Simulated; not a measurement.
# BeSi: response to a displaced atom

BeSi is deformed so: atom 1 (Be) moved by (0.035, 0.035, 0.000) Å. What stress and forces result, by LAPW, PAW and all-electron datasets made for the crystal?

Method: DFT PBE, scalar-relativistic.

## Step 1: The starting structure

The structure is tetragonal, space group P4/mmm (No. 123). The conventional cell has a = 2.556 Å, b = 2.556 Å, c = 3.420 Å, α = 90.00°, β = 90.00°, γ = 90.00°. Be (site symmetry 4/mmm) has 8 Si at 2.49 Å and 4 Be at 2.56 Å as nearest neighbours. Around Si (site symmetry 4/mmm) lie 8 Be at 2.49 Å and 4 Si at 2.56 Å.

As a file:

```cif
data_structure
_symmetry_space_group_name_H-M 'P 1'
_symmetry_Int_Tables_number 1
_cell_length_a 2.5557
_cell_length_b 2.5557
_cell_length_c 3.4197
_cell_angle_alpha 90.000
_cell_angle_beta 90.000
_cell_angle_gamma 90.000
_cell_volume 22.34
loop_
_atom_site_label
_atom_site_type_symbol
_atom_site_fract_x
_atom_site_fract_y
_atom_site_fract_z
_atom_site_occupancy
Be1 Be 0.00000 0.00000 0.00000 1
Si1 Si 0.50000 0.50000 0.50000 1
```

Atoms are numbered in the order of the input: Be1, Si2.

## Step 2: After the deformation

Space group P4/mmm before, Amm2 after.

## Step 3: LAPW, all electrons

Contents of input.yaml:

```yaml
crystal:
  lattice:
    - [2.5556768585, 0.0, 0.0]
    - [0.0, 2.5556768585, 0.0]
    - [0.0, 0.0, 3.4196826506]
  atoms:
    - { symbol: Be, position: [0.0138339086, 0.0138339086, 0.0] }
    - { symbol: Si, position: [0.5, 0.5, 0.5] }
kpoints:
  mp_grid: { grid: [14, 14, 11] }
scf:
  occupations: { method: fermi_dirac, width: 0.05 }
hamiltonian:
  xc: pbe
  pseudopotentials: { kind: all_electron, lapw: { basis_error: 0.001 } }
output:
  forces: true
  stress: true
  eigenvalues: true
```

The run is started by

```
$ dft run input.yaml --threads 1 --pin off --max-ram 2048MiB --backend cpu --events-out ev --progress --plain --runs-dir out
```

Output, shortened:

```text
LAPW: plane waves up to 6.661 Å⁻¹, error target 1.0e-3 eV per atom; small_component_spin mean_spin; Be in spheres of 1.174 Å, 4 of its electrons in bands, Dirac shells []; Si in spheres of 1.278 Å, 12 of its electrons in bands, Dirac shells []
[...]
Pseudopotentials: kind: all_electron
Pseudopotential: Be, LAPW, valence charge 4, Koelling and Harmon's equation, gaussian nucleus
Pseudopotential: Si, LAPW, valence charge 12, Koelling and Harmon's equation, gaussian nucleus
Functional definition: PBE
[...]
Crystal: 2 atoms, lattice volume = 22.336 Å³
Basis set: ecut = 169.04032493325255 eV, 123 PW (Γ), exchange–correlation at level 2
Bands: 12, of which v1, the nominal top of the filled ones, is band 8 counted from 1 (7 counted from 0)
Symmetry: 4 space group operations
Space group: Amm2 (ITA 38), of the structure as read, at distance tolerance 2.8e-5 Å
k-points: 342 of 2156 (time reversal used)
[...]
SCF iter   1: F=—  HF=-8293.446529 eV  |F-HF|=—  |Δ(HF+E_count)|=         —  Δρ=1.54e-2  dr2=4.72e-2  ethr=2.95e-4  ⟨swp⟩=3.0  Hψ=32429  notcnv=0
[...]
the basis was enlarged: its passes take 13.0 KiB over the memory plan, 1 of 1 planned eigensolver slots
[...]
SCF iter   6: F=-8293.400928 eV  HF=-8293.400928 eV  |F-HF|=2.58e-9  |Δ(HF+E_count)|=   1.22e-7  Δρ=4.16e-6  dr2=2.25e-9  ethr=1.80e-9  ⟨swp⟩=2.9  Hψ=11679  notcnv=0
[...]
SCF converged after 6 iterations
Free energy (F): -8293.400928 eV
[...]
E sigma→0 (E₀):  -8293.398416 eV
Entropy (-TS):   -0.005022 eV (-2.511 meV/atom)
Fermi energy:    11.333030 eV
[...]
--- Forces (eV/Å), atoms counted from 1 ---
  atom   1  Be    -0.02202189    -0.02202189     0.00000000
  atom   2  Si     0.02202182     0.02202182     0.00000000
[...]
--- Stress (GPa, compression-positive) ---
        0.113425       0.185978       0.000000
        0.185978       0.113425       0.000000
        0.000000       0.000000       0.027122
  P = ⅓ Tr σ = 0.0847 GPa (0.847 kbar)
--- Band table (eV; the first three rows and the last of 342) ---
  k-point 0: bands = ["-123.3891", "-89.6298", "-79.4359", "-79.4358", "-79.4241", "-2.6009", "7.7224", "11.4226", "16.3884", "16.3913", "17.8075", "22.9110"]
[...]
```

Wall time 52 s (1 thread of AMD EPYC (Zen 3), shared host); peak memory 0.37 GiB.

Read from it: pressure 0.08 GPa; no gap; largest force 0.031 eV/Å.

## Step 4: Frozen-core PAW

input.yaml: that of step 3 with these lines changed.

```diff
@@ -14,3 +14,3 @@
   xc: pbe
-  pseudopotentials: { kind: all_electron, lapw: { basis_error: 0.001 } }
+  pseudopotentials: { kind: paw }
 output:
@@ -19 +19,6 @@
   eigenvalues: true
+  efg: { contact_densities: true }
+  write_density: true
+  write_potential: true
+  elf: true
+  volumetric_format: npy
```

The run is started by

```
$ dft run input.yaml --threads 1 --pin off --max-ram 2048MiB --backend cpu --events-out ev --progress --plain --runs-dir out
```

Output:

```text
Engine: dft
Pseudopotentials: kind: paw
Pseudopotential: Be, paw, valence charge 2, recommended cutoff 420 eV (normal)
Pseudopotential: Si, paw, valence charge 4, recommended cutoff 420 eV (normal)
Functional definition: PBE
  parameter kappa = 0.804
  parameter beta = 0.06672455060314922
  exchange = pbe_x(kappa = kappa, mu = beta*pi^2/3)
  correlation = pbe_c(beta = beta)
Crystal: 2 atoms, lattice volume = 22.336 Å³
Basis set: ecut = 420 eV, 447 PW (Γ), exchange–correlation on 36×36×48 points (8 copies of the dense FFT grid, shifted against one another)
Bands: 7, of which v1, the nominal top of the filled ones, is band 3 counted from 1 (2 counted from 0)
Symmetry: 4 space group operations
Space group: Amm2 (ITA 38), of the structure as read, at distance tolerance 2.8e-5 Å
k-points: 342 of 2156 (time reversal used)
Non-local potential: Be, projectors of the file, l = 0: 2, l = 1: 2, l = 2: 1
Non-local potential: Si, projectors of the file, l = 0: 2, l = 1: 2, l = 2: 2
PAW form: soft (Blöchl's): semilocal exchange-correlation on the pseudo side does not see the compensation charge
PAW one-centre angular grid: Be, 110 points (default); XC on 64 Gauss nodes
PAW one-centre angular grid: Si, 110 points (default); XC on 64 Gauss nodes
Initial density: superposition of atomic densities (neutral atoms: chi_scale 0, normalization atom), corrected by the library's trained network
Initial wavefunctions: pseudopotential atomic-orbital guess
Functional: x = pbe(κ = 0.804, μ = 0.2195149727645171), c = pbe(β = 0.06672455060314922)
SCF iter   1: F=—  HF=-727.798081 eV  |F-HF|=—  |Δ(HF+E_count)|=         —  Δρ=4.93e-3  dr2=9.90e-3  ethr=1.77e-3  ⟨swp⟩=5.2  Hψ=20659  notcnv=0
preconditioner: auto → none  [metal: Δε(μ)=0.009 eV  Ē_g=11.141 eV  σ=0.050 eV  W_gap=0.05  n_scr=2 (ndim 8)  ℏωp=19.2 eV  f_vac=0.000  D(μ)=0.62/eV (n_scr^D=2)  sad-step TF]
SCF iter   2: F=—  HF=-727.795645 eV  |F-HF|=—  |Δ(HF+E_count)|=   2.44e-3  Δρ=2.73e-3  dr2=3.00e-3  ethr=1.65e-4  ⟨swp⟩=1.0  Hψ=5130  notcnv=0
SCF iter   3: F=—  HF=-727.794690 eV  |F-HF|=—  |Δ(HF+E_count)|=   9.55e-4  Δρ=1.49e-4  dr2=3.95e-6  ethr=5.00e-5  ⟨swp⟩=2.3  Hψ=3260  notcnv=0
SCF iter   4: F=—  HF=-727.794663 eV  |F-HF|=—  |Δ(HF+E_count)|=   2.67e-5  Δρ=4.18e-5  dr2=5.56e-7  ethr=6.59e-8  ⟨swp⟩=2.0  Hψ=3411  notcnv=0  defer=1
iter 5 did not close the SCF: its close was put off for the readings that it lacked (scf_convergence_deferred on its scf_iter line)
SCF iter   5: F=-727.794663 eV  HF=-727.794663 eV  |F-HF|=3.61e-8  |Δ(HF+E_count)|=   2.01e-7  Δρ=1.11e-5  dr2=4.87e-8  ethr=9.26e-9  ⟨swp⟩=1.9  Hψ=3145  notcnv=0  defer=1
SCF iter   6: F=-727.794663 eV  HF=-727.794663 eV  |F-HF|=2.16e-12  |Δ(HF+E_count)|=   1.73e-8  Δρ=8.47e-7  dr2=8.96e-11  ethr=8.11e-10  ⟨swp⟩=5.4  Hψ=11404  notcnv=0
SCF 1 converged in 6 iterations: F = -727.794663 eV  dr2 = 8.96e-11
SCF converged after 6 iterations
Free energy (F): -727.794663 eV
Harris-Foulkes:  -727.794663 eV  (|F-HF|=2.16e-12)
Internal energy: -727.789640 eV  (E = F + TS)
E sigma→0 (E₀):  -727.792151 eV
Entropy (-TS):   -0.005023 eV (-2.511 meV/atom)
Fermi energy:    10.049515 eV
--- Per-component energies (eV) ---
  E_band       = 26.240756
  E_kinetic    = 62.171221
  E_local      = 3.568325  (includes V_loc(G=0)·N_el)
  E_nonlocal   = 29.599024
  E_hartree    = 1.616112
  E_xc         = -75.807718
  E_vxc        = -68.753747  (∫ρ·V_xc dr)
  E_paw        = -571.962731  (= ΣΔE_a)
  E_vpaw       = -3.576288  (= ΣTr[D̂ρ^β])
  E_aug_tail   = 0.000006  (compensation charges beyond the density's cutoff)
  E_ewald      = -176.973879
  E_smearing   = -0.005023  (= −TS)
  E_closure    = -0.000000  (closes the sum)
  Σ components = -727.794663   (vs F -727.794663, Δ=0.00e0)
--- Forces (eV/Å), atoms counted from 1 ---
  atom   1  Be    -0.02209914    -0.02209914     0.00000000
  atom   2  Si     0.02209923     0.02209923     0.00000000
  max |Σ_I F_I| component: 8.73e-8 eV/Å
--- Stress (GPa, compression-positive) ---
        0.088738       0.186269       0.000000
        0.186269       0.088738       0.000000
        0.000000       0.000000       0.024528
  P = ⅓ Tr σ = 0.0673 GPa (0.673 kbar)
--- PAW observables at the nuclei: V_zz in 10²¹ V/m², potentials from the cell's mean, atoms counted from 1 ---
  atom   1  Be V_zz =    -0.048463   η = 0.0728   by run symmetry: allowed
            electrostatic potential = -244.325777 V   contact ρ = 238.778165 e/Å³
  atom   2  Si V_zz =    -0.922754   η = 0.0295   by run symmetry: allowed
            electrostatic potential = -1361.112662 V   contact ρ = 12813.380377 e/Å³
--- Band table (eV; the first three rows and the last of 342) ---
  k-point 0: bands = ["-3.8832", "6.4404", "10.1387", "15.1040", "15.1070", "16.5203", "21.6263"]
  k-point 1: bands = ["-3.8027", "5.6454", "11.1218", "15.1968", "15.1995", "16.5922", "21.6124"]
  k-point 2: bands = ["-3.5666", "4.2375", "13.0940", "15.4741", "15.4763", "16.7984", "21.5364"]
  k-point 341: bands = ["7.4825", "7.4951", "9.1497", "9.3064", "9.3498", "9.4198", "10.6160"]
```

Run time: 20 s. Hardware: 1 thread of AMD EPYC (Zen 3), shared host; peak memory 0.42 GiB.

In short: pressure 0.07 GPa; no gap; largest force 0.031 eV/Å; Vzz Be1 -0.05 (η = 0.07), Si2 -0.92 (η = 0.03) (10²¹ V/m²).

The fields are shown in the conventional cell of this run's space group, carried over from its grid by interpolation.

Density in a lattice plane of the grid's cell (edges 3.42 and 3.61 Å, at 0.000 of the third edge), which holds Be and Si.

Values in e/Å³, 12 rows by 12 columns:
```
0.14 0.18 0.23 0.23 0.21 0.19 0.19 0.19 0.21 0.23 0.23 0.18
0.20 0.22 0.24 0.25 0.25 0.25 0.25 0.25 0.25 0.25 0.24 0.22
0.19 0.21 0.24 0.29 0.33 0.35 0.35 0.35 0.33 0.29 0.24 0.21
0.17 0.19 0.25 0.33 0.39 0.37 0.33 0.37 0.39 0.33 0.25 0.19
0.16 0.19 0.26 0.35 0.36 0.22 0.14 0.22 0.36 0.35 0.26 0.19
0.16 0.19 0.27 0.36 0.32 0.14 0.05 0.14 0.32 0.36 0.27 0.19
0.17 0.20 0.27 0.37 0.37 0.23 0.14 0.23 0.37 0.37 0.27 0.20
0.19 0.21 0.27 0.35 0.41 0.37 0.33 0.37 0.41 0.35 0.27 0.21
0.21 0.23 0.26 0.30 0.34 0.36 0.35 0.36 0.34 0.30 0.26 0.23
0.20 0.22 0.25 0.26 0.26 0.26 0.26 0.26 0.26 0.26 0.25 0.22
0.11 0.16 0.23 0.24 0.22 0.20 0.19 0.20 0.22 0.24 0.23 0.16
0.05 0.12 0.22 0.22 0.20 0.17 0.16 0.17 0.20 0.22 0.22 0.12
```
Columns run along the first of these edges and rows up along the second, over one cell in 12 and 12 even steps from the bottom left corner. Atoms in the plane (fractional): Be at (0.00, 0.01), Si at (0.50, 0.50).

ELF in the same plane.

Values, 12 rows by 12 columns:
```
0.02 0.08 0.30 0.42 0.36 0.27 0.23 0.27 0.36 0.42 0.30 0.08
0.21 0.33 0.50 0.53 0.49 0.43 0.41 0.43 0.49 0.53 0.50 0.33
0.35 0.42 0.54 0.62 0.64 0.58 0.54 0.58 0.64 0.62 0.54 0.42
0.29 0.37 0.54 0.67 0.66 0.50 0.38 0.50 0.66 0.67 0.54 0.37
0.23 0.32 0.54 0.64 0.51 0.32 0.33 0.32 0.51 0.64 0.54 0.32
0.21 0.32 0.54 0.61 0.40 0.34 0.59 0.34 0.40 0.61 0.54 0.32
0.26 0.36 0.57 0.66 0.52 0.32 0.32 0.32 0.52 0.66 0.57 0.36
0.34 0.43 0.59 0.70 0.68 0.50 0.37 0.50 0.68 0.70 0.59 0.43
0.35 0.44 0.59 0.66 0.65 0.58 0.53 0.58 0.65 0.66 0.59 0.44
0.13 0.26 0.50 0.56 0.51 0.44 0.41 0.44 0.51 0.56 0.50 0.26
0.01 0.05 0.27 0.43 0.37 0.28 0.24 0.28 0.37 0.43 0.27 0.05
0.00 0.01 0.16 0.35 0.31 0.21 0.17 0.21 0.31 0.35 0.16 0.01
```
Columns run along the first of these edges and rows up along the second, over one cell in 12 and 12 even steps from the bottom left corner. Atoms in the plane (fractional): Be at (0.00, 0.01), Si at (0.50, 0.50).

Both are smooth fields of the valence electrons: close to the nuclei they are not physical.

Maxima of ELF outside the ion cores: 0.72 on the Si–Be line, 1.0 Å from Si.

## Step 5: Datasets made for this crystal

input.yaml: that of step 4 with these lines changed.

```diff
@@ -14,3 +14,3 @@
   xc: pbe
-  pseudopotentials: { kind: paw }
+  pseudopotentials: { kind: all_electron, datasets: crystal }
 output:
@@ -20,5 +20 @@
   efg: { contact_densities: true }
-  write_density: true
-  write_potential: true
-  elf: true
-  volumetric_format: npy
```

The run is started by

```
$ dft run input.yaml --threads 1 --pin off --max-ram 2048MiB --backend cpu --events-out ev --progress --plain --runs-dir out
```

Output, shortened:

```text
[...]
band count auto-derived: 9 (N_el = 6.0; filled up to band 3; 7 by the electrons, moments and atoms)
[...]
Pseudopotentials: kind: all_electron
Pseudopotential: Be, paw, valence charge 2, recommended cutoff 200 eV (normal), Koelling and Harmon's equation, gaussian nucleus
Pseudopotential: Si, paw, valence charge 4, recommended cutoff 200 eV (normal), Koelling and Harmon's equation, gaussian nucleus
Functional definition: PBE
[...]
Crystal: 2 atoms, lattice volume = 22.336 Å³
Basis set: ecut = 200 eV, 135 PW (Γ), exchange–correlation on 24×24×32 points (8 copies of the dense FFT grid, shifted against one another)
Bands: 9, of which v1, the nominal top of the filled ones, is band 3 counted from 1 (2 counted from 0)
Symmetry: 4 space group operations
Space group: Amm2 (ITA 38), of the structure as read, at distance tolerance 2.8e-5 Å
k-points: 342 of 2156 (time reversal used)
[...]
--- Forces (eV/Å), atoms counted from 1 ---
  atom   1  Be    -0.02201431    -0.02201431     0.00000000
  atom   2  Si     0.02201008     0.02201008     0.00000000
[...]
--- Stress (GPa, compression-positive) ---
        0.109868       0.185970       0.000000
        0.185970       0.109868       0.000000
        0.000000       0.000000       0.022936
  P = ⅓ Tr σ = 0.0809 GPa (0.809 kbar)
--- PAW observables at the nuclei: V_zz in 10²¹ V/m², potentials from the cell's mean, atoms counted from 1 ---
  atom   1  Be V_zz =    -0.052225   η = 0.0684   by run symmetry: allowed
            electrostatic potential = -244.418863 V   contact ρ = 238.811871 e/Å³
  atom   2  Si V_zz =    -0.947260   η = 0.0285   by run symmetry: allowed
            electrostatic potential = -1361.008173 V   contact ρ = 12822.361045 e/Å³
--- Band table (eV; the first three rows and the last of 342) ---
  k-point 0: bands = ["-2.6009", "7.7224", "11.4226", "16.3884", "16.3913", "17.8075", "22.9109"]
[...]
```

Run time: 39 s. Hardware: 1 thread of AMD EPYC (Zen 3), shared host; peak memory 0.49 GiB.

This run gives: pressure 0.08 GPa; no gap; largest force 0.031 eV/Å; Vzz Be1 -0.05 (η = 0.07), Si2 -0.95 (η = 0.03) (10²¹ V/m²).

## Step 6: Side by side

Stress (GPa, compression positive):

```tsv
method	xx	yy	zz	yz	xz	xy
LAPW	0.11	0.11	0.03	0.00	0.00	0.19
PAW	0.09	0.09	0.02	0.00	0.00	0.19
crystal datasets	0.11	0.11	0.02	0.00	0.00	0.19
```

Forces (eV/Å):

```tsv
atom	LAPW x	LAPW y	LAPW z	PAW x	PAW y	PAW z	crystal datasets x	crystal datasets y	crystal datasets z
Be1	-0.022	-0.022	0.000	-0.022	-0.022	0.000	-0.022	-0.022	0.000
Si2	0.022	0.022	0.000	0.022	0.022	0.000	0.022	0.022	0.000
```

```
          method  pressure (GPa)  largest force (eV/Å)  Vzz Be1 (10²¹ V/m²)  Vzz Si2 (10²¹ V/m²)  SCF cycles, all passes  time
            LAPW            0.08                 0.031                    –                    –                       6  52 s
             PAW            0.07                 0.031                -0.05                -0.92                       6  20 s
crystal datasets            0.08                 0.031                -0.05                -0.95                       8  39 s
```

## Step 7: Results

| quantity | value |
| --- | --- |
| pressure | LAPW 0.08, PAW 0.07, crystal datasets 0.08 GPa |
| largest shear or deviatoric stress (LAPW) | 0.19 GPa |
| force on Be1 along the move | -0.031 eV/Å |

No run of the undeformed cell stands beside it, so the pressure holds what the given cell had before the change. PAW: stress within 0.02 GPa of LAPW, forces within 1 meV/Å. Crystal datasets: stress within 0.01 GPa of LAPW, forces within 1 meV/Å.
